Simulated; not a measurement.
# C₃H₇F, SMILES CCCF: energies of removing a hydrogen

With the program's Python interface.

Run as a notebook:

```python
import dft as az
```

```python
def energy(molecule, charge=0, unpaired=0):
    calc = molecule.calculation().basis(gaussian="cc-pVTZ").functional("b3lyp")
    if charge:
        calc = calc.charge(charge)
    if unpaired:
        calc = calc.spin("collinear", total=unpaired)
    report = calc.run(threads=1).report
    if report["published_state_doubts"]:
        print("  doubts:", report["published_state_doubts"])
    return report["free_energy_ev"]
```

```python
def without(molecule, index):
    rest = az.Crystal.molecule()
    for i, site in enumerate(molecule.cartesian_sites):
        if i != index:
            rest = rest.atom(site.symbol, site.position_ang)
    return rest
```

```python
geometry_ang = [
    ("C", (-0.2484, 1.1824, -0.1378)),
    ("C", (0.4667, -0.0607, -0.4177)),
    ("C", (-0.0354, -1.1888, 0.4626)),
    ("F", (-1.2305, -1.4547, 0.1949)),
    ("H", (-1.3653, 1.0856, -0.3526)),
    ("H", (0.0627, 2.0424, -0.8065)),
    ("H", (-0.1393, 1.5557, 0.891)),
    ("H", (0.3682, -0.3231, -1.4727)),
    ("H", (1.5439, 0.1324, -0.2144)),
    ("H", (0.0753, -0.9295, 1.5599)),
    ("H", (0.5676, -2.0986, 0.3138)),
]
c3h7f = az.Crystal.molecule()
for symbol, xyz in geometry_ang:
    c3h7f = c3h7f.atom(symbol, xyz)
```

```python
whole = energy(c3h7f, 0)
hydrogen = energy(az.Crystal.molecule().atom("H", (0, 0, 0)), 0, 1)
print(f"E(molecule) = {whole:.5f} eV, E(H) = {hydrogen:.5f} eV")
for index in [6, 8, 10]:
    radical = energy(without(c3h7f, index), 0, 1)
    print(f"H{index}: homolysis {23.060548 * (radical + hydrogen - whole):.1f} kcal/mol")
```

    E(molecule) = -5944.08329 eV, E(H) = -13.66437 eV
    H6: homolysis 113.8 kcal/mol
    H8: homolysis 109.8 kcal/mol
    H10: homolysis 103.7 kcal/mol

What to keep in mind:
- Total energies depend on the basis set; only differences at equal settings carry meaning.
- The geometry is a force-field or estimated start, not a minimum of this method, and the basis set is short of its limit. All parts are taken at fixed geometry, without zero-point energy.
- b3lyp holds the VWN-RPA fit, as in Gaussian; the form of ORCA and Turbomole is b3lyp5.
- The whole script took 18 s on 1 thread of Intel(R) Xeon(R) 6975P-C (Granite Rapids), on a shared host, peak memory 0.51 GiB.
